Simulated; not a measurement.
# Y2GeRh3: a trial structure relaxed

Where does Y2GeRh3 go from the start given, LaAl3Pd2 type (P6/mmm, No. 191)?

Program: an electronic-structure code. Level of theory: DFT PBE, scalar-relativistic, plane waves, PAW. These are calculated values, not measurements.

### 1 The structure to begin with

The structure is hexagonal, space group P6/mmm (No. 191). Conventional cell: a = 5.428 Å, b = 5.428 Å, c = 4.165 Å, α = 90.00°, β = 90.00°, γ = 120.00°. Y (site symmetry -6m2) is surrounded by 6 Rh at 2.61 Å and 3 Y at 3.13 Å and 3 Ge at 3.13 Å. Around Ge (site symmetry 6/mmm) lie 6 Y at 3.13 Å and 12 Rh at 3.42 Å. Rh (site symmetry mmm) has 4 Y at 2.61 Å and 4 Rh at 2.71 Å in its first shell of neighbours.

Structure file:

```
CELL_PARAMETERS angstrom
5.42783 0.00000 0.00000
-2.71392 4.70064 0.00000
0.00000 0.00000 4.16504
ATOMIC_POSITIONS crystal
Y 0.33333 0.66667 0.00000
Y 0.66667 0.33333 0.00000
Ge 0.00000 0.00000 0.00000
Rh 0.50000 0.00000 0.50000
Rh 0.50000 0.50000 0.50000
Rh 0.00000 0.50000 0.50000
```

### 2 A first look at the start

The input, input.yaml:

```yaml
crystal:
  lattice:
    - [5.427832107, 0.0, 0.0]
    - [-2.7139160535, 4.7006404922, 0.0]
    - [0.0, 0.0, 4.1650393373]
  atoms:
    - { symbol: "Y", position: [0.3333333333, 0.6666666667, 0.0] }
    - { symbol: "Y", position: [0.6666666667, 0.3333333333, 0.0] }
    - { symbol: Ge, position: [0.0, 0.0, 0.0] }
    - { symbol: Rh, position: [0.5, 0.0, 0.5] }
    - { symbol: Rh, position: [0.5, 0.5, 0.5] }
    - { symbol: Rh, position: [0.0, 0.5, 0.5] }
basis:
  ecutwfc: 420
kpoints:
  mp_grid: { grid: [6, 6, 4] }
hamiltonian:
  xc: pbe
scf:
  occupations: { method: gaussian, width: 0.1 }
  lower_state_search: "off"
output:
  forces: true
  stress: true
  eigenvalues: true
```

Command:

```console
dft run input.yaml --threads 1 --pin off --max-ram 2560MiB --backend cpu --events-out ev --progress --plain --runs-dir out
```

The program printed (excerpt; [...] marks lines left out):

```text
[...]
SCF converged after 7 iterations
Free energy (F): -31200.478211 eV
[...]
E sigma→0 (E₀):  -31200.474916 eV
Entropy (-TS):   -0.006589 eV (-1.098 meV/atom)
Fermi energy:    16.468942 eV
[...]
--- Forces (eV/Å), atoms counted from 1 ---
  atom   1  Y     -0.00000000     0.00000000     0.00000000
  atom   2  Y     -0.00000000    -0.00000000     0.00000000
  atom   3  Ge     0.00000000     0.00000000     0.00000000
  atom   4  Rh    -0.00000000     0.00000000     0.00000000
  atom   5  Rh     0.00000000    -0.00000000     0.00000000
  atom   6  Rh     0.00000000    -0.00000000     0.00000000
[...]
--- Stress (GPa, compression-positive) ---
       21.185266       0.000000       0.000000
        0.000000      21.185266       0.000000
        0.000000       0.000000      26.429032
  P = ⅓ Tr σ = 22.9332 GPa (229.332 kbar)
--- Band table (eV; the first three rows and the last of 21) ---
[...]
```

It took 5.8 s on 1 thread of Arm Neoverse V2, shared host; peak memory 0.42 GiB.

The probe gives pressure 22.9 GPa, largest force 0.00 eV/Å, gap on this mesh none (metal). With stress or forces this large, a rough relaxation on a coarse mesh goes ahead of the careful one.

### 3 Rough relaxation on the coarse mesh

Edit input.yaml of step 2 so:

```diff
@@ -25 +25,6 @@
   eigenvalues: true
+relax:
+  adjacent_minimum: "off"
+  f_tol: 0.04
+  max_steps: 70
+  cell: { stress_tol: 0.4 }
```

Command:

```console
dft run input.yaml --threads 1 --pin off --max-ram 2560MiB --backend cpu --events-out ev --progress --plain --runs-dir out
```

The program printed:

```text
Warning: RAYON_NUM_THREADS=1 ignored (pool sized by the plan → 1); use --threads N
Engine: dft, aarch64-unknown-linux-gnu
Pseudopotentials: kind: paw
Pseudopotential: Y, paw, valence charge 11, recommended cutoff 420 eV (normal), Y.paw
Pseudopotential: Ge, paw, valence charge 14, recommended cutoff 420 eV (normal), Ge.paw
Pseudopotential: Rh, paw, valence charge 17, recommended cutoff 420 eV (normal), Rh.paw
Functional definition: PBE
  parameter kappa = 0.804
  parameter beta = 0.06672455060314922
  exchange = pbe_x(kappa = kappa, mu = beta*pi^2/3)
  correlation = pbe_c(beta = beta)
Crystal: 6 atoms, lattice volume = 106.268 Å³
Basis set: ecut = 420 eV, 2047 PW (Γ), exchange–correlation on 80×80×60 points (8 copies of the dense FFT grid, shifted against one another)
Bands: 53, of which v1, the nominal top of the filled ones, is band 44 counted from 1 (43 counted from 0)
Symmetry: 24 space group operations
Space group: P6/mmm (ITA 191), of the structure as read, at distance tolerance 4.7e-5 Å
k-points: 21 of 144
Non-local potential: Y, projectors of the file, l = 0: 3, l = 1: 2, l = 2: 2, l = 3: 1
Non-local potential: Ge, projectors of the file, l = 0: 2, l = 1: 2, l = 2: 3, l = 3: 1
Non-local potential: Rh, projectors of the file, l = 0: 3, l = 1: 2, l = 2: 2, l = 3: 1
PAW form: soft (Blöchl's): semilocal exchange-correlation on the pseudo side does not see the compensation charge
PAW one-centre angular grid: Y, 590 points (default); XC on 64 Gauss nodes
PAW one-centre angular grid: Ge, 590 points (default); XC on 64 Gauss nodes
PAW one-centre angular grid: Rh, 590 points (default); XC on 64 Gauss nodes
Initial density: superposition of atomic densities (neutral atoms: chi_scale 0, normalization atom), corrected by the library's trained network
Initial wavefunctions: pseudopotential atomic-orbital guess
Functional: x = pbe(κ = 0.804, μ = 0.2195149727645171), c = pbe(β = 0.06672455060314922)
SCF iter   1: F=—  HF=-31200.481479 eV  |F-HF|=—  |Δ(HF+E_count)|=         —  Δρ=1.34e-2  dr2=3.33e-2  ethr=1.77e-3  ⟨swp⟩=5.4  Hψ=3739  notcnv=0  defer=1
preconditioner: auto → Resta (q_TF=auto, 2.639 Å⁻¹)  ε∞=5.5  [insulator: Δε(μ)=0.111 eV  Ē_g=13.032 eV  σ=0.100 eV  W_gap=0.57  n_scr=26 (ndim 8)  ℏωp=27.7 eV  f_vac=0.004  D(μ)=1.29/eV (n_scr^D=6)  ε∞_Penn≈5.5]
SCF iter   2: F=—  HF=-31200.479496 eV  |F-HF|=—  |Δ(HF+E_count)|=   1.98e-3  Δρ=6.84e-3  dr2=9.48e-3  ethr=3.82e-5  ⟨swp⟩=1.8  Hψ=1340  notcnv=0  defer=1
SCF iter   3: F=—  HF=-31200.478195 eV  |F-HF|=—  |Δ(HF+E_count)|=   1.30e-3  Δρ=3.74e-4  dr2=1.66e-4  ethr=1.09e-5  ⟨swp⟩=2.3  Hψ=1715  notcnv=0  defer=1
SCF iter   4: F=—  HF=-31200.478195 eV  |F-HF|=—  |Δ(HF+E_count)|=   2.68e-8  Δρ=1.55e-4  dr2=2.82e-5  ethr=1.91e-7  ⟨swp⟩=2.0  Hψ=1605  notcnv=0  defer=1
SCF iter   5: F=—  HF=-31200.478211 eV  |F-HF|=—  |Δ(HF+E_count)|=   1.59e-5  Δρ=5.74e-5  dr2=4.52e-6  ethr=3.25e-8  ⟨swp⟩=2.0  Hψ=1623  notcnv=0  defer=1
SCF iter   6: F=—  HF=-31200.478211 eV  |F-HF|=—  |Δ(HF+E_count)|=   3.48e-9  Δρ=2.05e-5  dr2=6.31e-7  ethr=5.20e-9  ⟨swp⟩=2.0  Hψ=1650  notcnv=0  defer=1
SCF iter   7: F=-31200.478211 eV  HF=-31200.478211 eV  |F-HF|=6.00e-9  |Δ(HF+E_count)|=   1.96e-7  Δρ=6.23e-6  dr2=5.17e-8  ethr=1.15e-10  ⟨swp⟩=8.2  Hψ=4010  notcnv=0
SCF 1 converged in 7 iterations: F = -31200.478211 eV  dr2 = 5.17e-8
relax step   1: F+E_penalty+E_count = -31200.47821076 eV  Δ(F+E_penalty+E_count) = +0.000e0 eV  max|allowed force component| = 1.850e-17 eV/Å  Δτ_max = 0.0000 Å  P = +22.933 GPa  Ω = 106.268 Å³  (7 SCF iters, dr2 threshold 1.00e-7 eV, accepted)
Crystal: 6 atoms, lattice volume = 122.590 Å³
Basis set: ecut = 420 eV, 2367 PW (Γ), exchange–correlation on 80×80×60 points (8 copies of the dense FFT grid, shifted against one another)
Initial density: handed on by an earlier stage of this run
Initial wavefunctions: those handed on with the density
iter 1 solved again at ethr=1.77e-3 eV; its pass at ethr=3.10e-3 eV (dr2=1.54e0 eV) is discarded
SCF iter   1: F=—  HF=-31201.910424 eV  |F-HF|=—  |Δ(HF+E_count)|=         —  Δρ=2.44e-2  dr2=1.56e0  ethr=1.77e-3  ⟨swp⟩=1.0  Hψ=5021  notcnv=0
preconditioner: auto → Kerker (q_TF=auto, 2.577 Å⁻¹)  [metal: Δε(μ)=0.096 eV  Ē_g=12.621 eV  σ=0.100 eV  W_gap=0.46  n_scr=32 (ndim 8)  ℏωp=25.8 eV  f_vac=0.008  D(μ)=2.24/eV (n_scr^D=8)]
SCF iter   2: F=—  HF=-31201.733973 eV  |F-HF|=—  |Δ(HF+E_count)|=   1.76e-1  Δρ=1.10e-2  dr2=4.18e-1  ethr=1.77e-3  ⟨swp⟩=2.0  Hψ=1225  notcnv=0
SCF iter   3: F=—  HF=-31201.661136 eV  |F-HF|=—  |Δ(HF+E_count)|=   7.28e-2  Δρ=2.65e-3  dr2=3.05e-2  ethr=4.81e-4  ⟨swp⟩=2.0  Hψ=1580  notcnv=0
SCF iter   4: F=—  HF=-31201.653410 eV  |F-HF|=—  |Δ(HF+E_count)|=   7.73e-3  Δρ=8.69e-4  dr2=2.35e-3  ethr=3.50e-5  ⟨swp⟩=2.1  Hψ=1525  notcnv=0
SCF iter   5: F=—  HF=-31201.653147 eV  |F-HF|=—  |Δ(HF+E_count)|=   2.63e-4  Δρ=5.96e-4  dr2=7.51e-4  ethr=2.70e-6  ⟨swp⟩=2.0  Hψ=1683  notcnv=0
SCF iter   6: F=—  HF=-31201.652770 eV  |F-HF|=—  |Δ(HF+E_count)|=   3.77e-4  Δρ=2.37e-4  dr2=1.44e-4  ethr=8.64e-7  ⟨swp⟩=2.0  Hψ=1628  notcnv=0
SCF iter   7: F=—  HF=-31201.652783 eV  |F-HF|=—  |Δ(HF+E_count)|=   1.30e-5  Δρ=7.27e-5  dr2=8.33e-6  ethr=1.66e-7  ⟨swp⟩=2.0  Hψ=1451  notcnv=0
SCF iter   8: F=-31201.652787 eV  HF=-31201.652787 eV  |F-HF|=6.52e-8  |Δ(HF+E_count)|=   3.69e-6  Δρ=1.85e-5  dr2=4.71e-7  ethr=6.90e-10  ⟨swp⟩=7.0  Hψ=4670  notcnv=0
SCF 2 converged in 8 iterations: F = -31201.652787 eV  dr2 = 4.71e-7
relax step   2: F+E_penalty+E_count = -31201.65278687 eV  Δ(F+E_penalty+E_count) = -1.175e0 eV  max|allowed force component| = 1.388e-17 eV/Å  Δτ_max = 0.0000 Å  P = +2.604 GPa  Ω = 122.590 Å³  energy of the carried Pulay correction = -4.898e-3 eV  (8 SCF iters, dr2 threshold 6.00e-7 eV, accepted)
Crystal: 6 atoms, lattice volume = 125.085 Å³
Basis set: ecut = 420 eV, 2451 PW (Γ), exchange–correlation on 80×80×60 points (8 copies of the dense FFT grid, shifted against one another)
iter 1 solved again at ethr=3.69e-5 eV; its pass at ethr=3.10e-3 eV (dr2=3.21e-2 eV) is discarded
SCF iter   1: F=—  HF=-31201.681910 eV  |F-HF|=—  |Δ(HF+E_count)|=         —  Δρ=3.65e-3  dr2=3.49e-2  ethr=3.69e-5  ⟨swp⟩=1.0  Hψ=4587  notcnv=0
preconditioner: auto → Kerker (q_TF=auto, 2.568 Å⁻¹)  [metal: Δε(μ)=0.021 eV  Ē_g=12.463 eV  σ=0.100 eV  W_gap=0.12  n_scr=32 (ndim 8)  ℏωp=25.5 eV  f_vac=0.006  D(μ)=2.19/eV (n_scr^D=8)]
SCF iter   2: F=—  HF=-31201.678142 eV  |F-HF|=—  |Δ(HF+E_count)|=   3.77e-3  Δρ=1.61e-3  dr2=8.66e-3  ethr=3.69e-5  ⟨swp⟩=1.0  Hψ=1113  notcnv=0
SCF iter   3: F=—  HF=-31201.676757 eV  |F-HF|=—  |Δ(HF+E_count)|=   1.39e-3  Δρ=3.69e-4  dr2=5.51e-4  ethr=9.95e-6  ⟨swp⟩=2.0  Hψ=1256  notcnv=0
SCF iter   4: F=—  HF=-31201.676614 eV  |F-HF|=—  |Δ(HF+E_count)|=   1.43e-4  Δρ=1.11e-4  dr2=3.72e-5  ethr=6.33e-7  ⟨swp⟩=2.0  Hψ=1463  notcnv=0
SCF iter   5: F=—  HF=-31201.676611 eV  |F-HF|=—  |Δ(HF+E_count)|=   2.51e-6  Δρ=7.53e-5  dr2=1.15e-5  ethr=4.27e-8  ⟨swp⟩=2.0  Hψ=1689  notcnv=0
SCF iter   6: F=—  HF=-31201.676604 eV  |F-HF|=—  |Δ(HF+E_count)|=   6.77e-6  Δρ=2.92e-5  dr2=2.37e-6  ethr=1.33e-8  ⟨swp⟩=2.0  Hψ=1654  notcnv=0
SCF iter   7: F=-31201.676605 eV  HF=-31201.676605 eV  |F-HF|=9.26e-9  |Δ(HF+E_count)|=   2.18e-7  Δρ=1.00e-5  dr2=1.72e-7  ethr=6.90e-10  ⟨swp⟩=5.3  Hψ=3959  notcnv=0
SCF 3 converged in 7 iterations: F = -31201.676605 eV  dr2 = 1.72e-7
relax step   3: F+E_penalty+E_count = -31201.67660465 eV  Δ(F+E_penalty+E_count) = -2.382e-2 eV  max|allowed force component| = 1.947e-17 eV/Å  Δτ_max = 0.0000 Å  P = +0.595 GPa  Ω = 125.085 Å³  energy of the carried Pulay correction = -5.587e-3 eV  (7 SCF iters, dr2 threshold 6.00e-7 eV, accepted)
Crystal: 6 atoms, lattice volume = 125.923 Å³
Basis set: ecut = 420 eV, 2487 PW (Γ), exchange–correlation on 80×80×60 points (8 copies of the dense FFT grid, shifted against one another)
iter 1 solved again at ethr=4.64e-6 eV; its pass at ethr=3.10e-3 eV (dr2=4.03e-3 eV) is discarded
SCF iter   1: F=—  HF=-31201.678563 eV  |F-HF|=—  |Δ(HF+E_count)|=         —  Δρ=1.31e-3  dr2=4.48e-3  ethr=4.64e-6  ⟨swp⟩=2.3  Hψ=4535  notcnv=0
preconditioner: auto → Kerker (q_TF=auto, 2.565 Å⁻¹)  [metal: Δε(μ)=0.032 eV  Ē_g=12.436 eV  σ=0.100 eV  W_gap=0.17  n_scr=32 (ndim 8)  ℏωp=25.4 eV  f_vac=0.006  D(μ)=2.19/eV (n_scr^D=8)]
SCF iter   2: F=—  HF=-31201.678100 eV  |F-HF|=—  |Δ(HF+E_count)|=   4.63e-4  Δρ=5.52e-4  dr2=1.03e-3  ethr=4.64e-6  ⟨swp⟩=1.0  Hψ=1114  notcnv=0
SCF iter   3: F=—  HF=-31201.677936 eV  |F-HF|=—  |Δ(HF+E_count)|=   1.64e-4  Δρ=1.29e-4  dr2=7.05e-5  ethr=1.18e-6  ⟨swp⟩=1.9  Hψ=1166  notcnv=0
SCF iter   4: F=—  HF=-31201.677904 eV  |F-HF|=—  |Δ(HF+E_count)|=   3.25e-5  Δρ=3.93e-5  dr2=4.83e-6  ethr=8.11e-8  ⟨swp⟩=2.0  Hψ=1425  notcnv=0
SCF iter   5: F=—  HF=-31201.677903 eV  |F-HF|=—  |Δ(HF+E_count)|=   5.82e-7  Δρ=1.94e-5  dr2=7.37e-7  ethr=5.55e-9  ⟨swp⟩=2.0  Hψ=1726  notcnv=0
SCF iter   6: F=-31201.677903 eV  HF=-31201.677903 eV  |F-HF|=4.96e-8  |Δ(HF+E_count)|=   3.33e-7  Δρ=9.91e-6  dr2=2.19e-7  ethr=6.90e-10  ⟨swp⟩=5.1  Hψ=3616  notcnv=0
SCF 4 converged in 6 iterations: F = -31201.677903 eV  dr2 = 2.19e-7
relax step   4: F+E_penalty+E_count = -31201.67790305 eV  Δ(F+E_penalty+E_count) = -1.298e-3 eV  max|allowed force component| = 7.324e-18 eV/Å  Δτ_max = 0.0000 Å  P = -0.011 GPa  Ω = 125.923 Å³  energy of the carried Pulay correction = -5.816e-3 eV  (6 SCF iters, dr2 threshold 6.00e-7 eV, accepted)
Initial wavefunctions: pseudopotential atomic-orbital guess (no wavefunctions were taken with the density)
iter 1 solved again at ethr=6.12e-7 eV; its pass at ethr=3.10e-3 eV (dr2=5.32e-4 eV) is discarded
SCF iter   1: F=—  HF=-31201.651240 eV  |F-HF|=—  |Δ(HF+E_count)|=         —  Δρ=2.15e-3  dr2=2.02e-4  ethr=6.12e-7  ⟨swp⟩=3.0  Hψ=6080  notcnv=0
preconditioner: auto → Kerker (q_TF=auto, 2.565 Å⁻¹)  [metal: Δε(μ)=0.036 eV  Ē_g=12.432 eV  σ=0.100 eV  W_gap=0.20  n_scr=32 (ndim 8)  ℏωp=25.4 eV  f_vac=0.005  D(μ)=2.19/eV (n_scr^D=8)]
SCF iter   2: F=—  HF=-31201.677082 eV  |F-HF|=—  |Δ(HF+E_count)|=   2.58e-2  Δρ=1.09e-3  dr2=3.73e-5  ethr=2.33e-7  ⟨swp⟩=2.0  Hψ=1500  notcnv=0
SCF iter   3: F=—  HF=-31201.685290 eV  |F-HF|=—  |Δ(HF+E_count)|=   8.21e-3  Δρ=2.60e-4  dr2=4.65e-6  ethr=4.29e-8  ⟨swp⟩=2.0  Hψ=1483  notcnv=0
SCF iter   4: F=—  HF=-31201.685769 eV  |F-HF|=—  |Δ(HF+E_count)|=   4.79e-4  Δρ=3.08e-5  dr2=9.29e-7  ethr=5.35e-9  ⟨swp⟩=2.0  Hψ=1660  notcnv=0
SCF iter   5: F=—  HF=-31201.685773 eV  |F-HF|=—  |Δ(HF+E_count)|=   3.78e-6  Δρ=1.18e-5  dr2=4.80e-7  ethr=1.07e-9  ⟨swp⟩=2.0  Hψ=1393  notcnv=0
SCF iter   6: F=—  HF=-31201.685773 eV  |F-HF|=—  |Δ(HF+E_count)|=   1.41e-7  Δρ=5.29e-6  dr2=9.83e-8  ethr=5.51e-10  ⟨swp⟩=2.0  Hψ=1266  notcnv=0
SCF iter   7: F=—  HF=-31201.685773 eV  |F-HF|=—  |Δ(HF+E_count)|=   7.27e-9  Δρ=1.31e-6  dr2=5.29e-9  ethr=1.13e-10  ⟨swp⟩=2.0  Hψ=1502  notcnv=0
SCF iter   8: F=-31201.685773 eV  HF=-31201.685773 eV  |F-HF|=1.56e-9  |Δ(HF+E_count)|=  3.97e-10  Δρ=8.27e-7  dr2=2.03e-9  ethr=4.41e-12  ⟨swp⟩=3.0  Hψ=3026  notcnv=0
SCF 5 converged in 8 iterations: F = -31201.685773 eV  dr2 = 2.03e-9
relax step   5: F+E_penalty+E_count = -31201.68577321 eV  Δ(F+E_penalty+E_count) = -7.870e-3 eV  max|allowed force component| = 9.252e-18 eV/Å  Δτ_max = 0.0000 Å  P = +0.087 GPa  Ω = 125.923 Å³  stress off target by 9.27e-2 GPa  SCF on the basis re-selected at this cell (its energy is not comparable with the rows above)  (8 SCF iters)
basis re-selected at this cell: Δ(F+E_penalty+E_count) = -7.870e-3 eV, ΔP = +0.098 GPa vs the last step (what re-selecting the basis moved, of the pressure what is left beyond the Pulay correction that the steps carried, after the strain that the cell walked since its last selection, with what the two solves' SCF thresholds leave and, on support functions, any second-order correction that the steps lacked; it is no measure of the basis error at this ecutwfc). This SCF's stress stands 9.27e-2 GPa from its target on what of the cell is left free (relax.cell.stress_tol is 4.00e-1 GPa) and its largest allowed force component is 9.25e-18 eV/Å (relax.f_tol is 4.00e-2 eV/Å): within both
SCF converged after 8 iterations
Free energy (F): -31201.685773 eV
Harris-Foulkes:  -31201.685773 eV  (|F-HF|=1.56e-9)
Internal energy: -31201.674827 eV  (E = F + TS)
E sigma→0 (E₀):  -31201.680300 eV
Entropy (-TS):   -0.010947 eV (-1.824 meV/atom)
Fermi energy:    13.304764 eV
--- Per-component energies (eV) ---
  E_band       = -905.912135
  E_kinetic    = 2451.607010
  E_local      = -10308.009555  (includes V_loc(G=0)·N_el)
  E_nonlocal   = 1590.275338
  E_hartree    = 3946.949357
  E_xc         = -1088.202955
  E_vxc        = -1298.442815  (∫ρ·V_xc dr)
  E_paw        = -18433.380708  (= ΣΔE_a)
  E_vpaw       = -1235.239709  (= ΣTr[D̂ρ^β])
  E_aug_tail   = 0.002998  (compensation charges beyond the density's cutoff)
  E_ewald      = -9360.916311
  E_smearing   = -0.010947  (= −TS)
  E_closure    = 0.000000  (closes the sum)
  Σ components = -31201.685773   (vs F -31201.685773, Δ=0.00e0)
--- Forces (eV/Å), atoms counted from 1 ---
  atom   1  Y      0.00000000     0.00000000     0.00000000
  atom   2  Y      0.00000000    -0.00000000     0.00000000
  atom   3  Ge    -0.00000000     0.00000000     0.00000000
  atom   4  Rh    -0.00000000    -0.00000000     0.00000000
  atom   5  Rh    -0.00000000     0.00000000     0.00000000
  atom   6  Rh     0.00000000     0.00000000     0.00000000
  max |Σ_I F_I| component: 1.35e-28 eV/Å
--- Stress (GPa, compression-positive) ---
        0.092686       0.000000       0.000000
        0.000000       0.092686       0.000000
        0.000000       0.000000       0.074571
  P = ⅓ Tr σ = 0.0866 GPa (0.866 kbar)
--- Band table (eV; the first three rows and the last of 21) ---
  k-point 0: bands = ["-64.4630", "-64.4388", "-64.4388", "-32.6203", "-32.4766", "-32.4420", "-32.4420", "-32.4109", "-32.4109", "-32.2548", "-32.2548", "-32.1996", "-28.7271", "-28.6184", "-11.6065", "-11.5810", "-11.5810", "-11.5370", "-11.5370", "-9.0887", "-9.0887", "-8.7713", "-8.7656", "-8.6376", "-8.6376", "4.7870", "8.0902", "10.2329", "10.2329", "10.3143", "10.3143", "10.3474", "10.8806", "11.1057", "11.1057", "11.1724", "11.1724", "11.6725", "12.2145", "12.2145", "12.5277", "12.8110", "12.8110", "13.1213", "13.9389", "14.0896", "14.5895", "14.5895", "16.0437", "16.3822", "16.3822", "18.6845", "18.6845"]
  k-point 1: bands = ["-64.4630", "-64.4388", "-64.4388", "-32.6152", "-32.4875", "-32.4432", "-32.4432", "-32.4107", "-32.4107", "-32.2547", "-32.2547", "-32.1995", "-28.7080", "-28.6286", "-11.6059", "-11.5811", "-11.5811", "-11.5369", "-11.5369", "-9.0656", "-9.0656", "-8.8376", "-8.7359", "-8.6480", "-8.6480", "5.0230", "8.5370", "9.9819", "10.1334", "10.1334", "10.1457", "10.1457", "10.6211", "10.8706", "10.8706", "10.9366", "11.4811", "11.4811", "12.4676", "12.8210", "12.8210", "12.8996", "12.8996", "13.9774", "14.0906", "14.6513", "14.8625", "14.8625", "15.8566", "16.2938", "16.2938", "16.5222", "16.5222"]
  k-point 2: bands = ["-64.4629", "-64.4388", "-64.4388", "-32.6100", "-32.4983", "-32.4443", "-32.4443", "-32.4105", "-32.4105", "-32.2547", "-32.2547", "-32.1995", "-28.6890", "-28.6388", "-11.6053", "-11.5813", "-11.5813", "-11.5368", "-11.5368", "-9.0423", "-9.0423", "-8.9084", "-8.7002", "-8.6584", "-8.6584", "5.2966", "8.9890", "9.4336", "9.8892", "9.8892", "9.9200", "9.9426", "9.9426", "10.9211", "10.9211", "11.8606", "12.1343", "12.1343", "12.4093", "12.8666", "12.8666", "13.4111", "13.9995", "13.9995", "14.0916", "14.4149", "14.4149", "14.7234", "14.7234", "15.8254", "16.2121", "16.2132", "16.4370"]
  k-point 20: bands = ["-64.4509", "-64.4509", "-64.4388", "-32.4964", "-32.4964", "-32.4714", "-32.4714", "-32.4443", "-32.3722", "-32.2937", "-32.2421", "-32.2421", "-28.6640", "-28.6640", "-11.6062", "-11.5814", "-11.5814", "-11.5352", "-11.5352", "-9.1067", "-8.8543", "-8.8543", "-8.8039", "-8.8039", "-8.5951", "5.4709", "10.2054", "10.2551", "10.2551", "10.4882", "10.4882", "10.5801", "10.9311", "10.9311", "10.9811", "10.9811", "11.3139", "11.3862", "11.5897", "11.5897", "12.0652", "12.0652", "12.1314", "13.0332", "13.0332", "13.1125", "14.3882", "15.0429", "15.0429", "15.9804", "17.4098", "17.4098", "17.5804"]
--- Relaxed structure (4 steps of the walk, 4 accepted, 1 SCFs on fresh bases) ---
  F+E_penalty+E_count = -31201.68577321 eV   max|allowed force component| = 9.252e-18 eV/Å   (the final SCF, on the basis selected at the relaxed cell)
  cell:  # Å, volume = 125.9230 Å³
    - [5.750227000807165, -3.6673647970219727e-34, 0.0]
    - [-2.8751135004035824, 4.979842660226207, 0.0]
    - [0.0, 0.0, 4.397486741559434]
  atoms:
    - { symbol: Y, position: [0.33333333333333326, 0.6666666666666666, 0.0] }
    - { symbol: Y, position: [0.6666666666666666, 0.33333333333333326, 0.0] }
    - { symbol: Ge, position: [6.027966276071461e-35, -2.532275556325261e-35, 0.0] }
    - { symbol: Rh, position: [0.49999999999999994, 9.929934484915905e-35, 0.49999999999999994] }
    - { symbol: Rh, position: [0.49999999999999994, 0.49999999999999994, 0.49999999999999994] }
    - { symbol: Rh, position: [0.0, 0.49999999999999994, 0.49999999999999994] }
```

Wall time 37 s (1 thread of Arm Neoverse V2, shared host); peak memory 0.46 GiB.

Step by step:

```csv
step,E - E(step 1) (eV/cell),largest force component (eV/Å),pressure (GPa),volume (Å³)
1,0.0000,0.0000,22.93,106.27
2,-1.1746,0.0000,2.60,122.59
3,-1.1984,0.0000,0.60,125.08
4,-1.1997,0.0000,-0.01,125.92
5,-1.2076,0.0000,0.09,125.92
```

Step 1 is the start. Step 5 repeats the geometry before it on a plane-wave basis chosen anew for that cell, so its energy need not be comparable with the rows above.

|  | before | after | change |
| --- | --- | --- | --- |
| a (Å) | 5.428 | 5.750 | +5.9 % |
| b (Å) | 5.428 | 5.750 | +5.9 % |
| c (Å) | 4.165 | 4.397 | +5.6 % |
| volume (Å³/atom) | 17.71 | 20.99 | +18.5 % |
| shortest distance (Å) | 2.606 | 2.755 | +5.7 % |
| space group (0.01 Å) | P6/mmm | P6/mmm | same |

Forces and stress were held to the start's 24 operations: a distortion of lower symmetry was not tested.

[end of part 1 of 2]
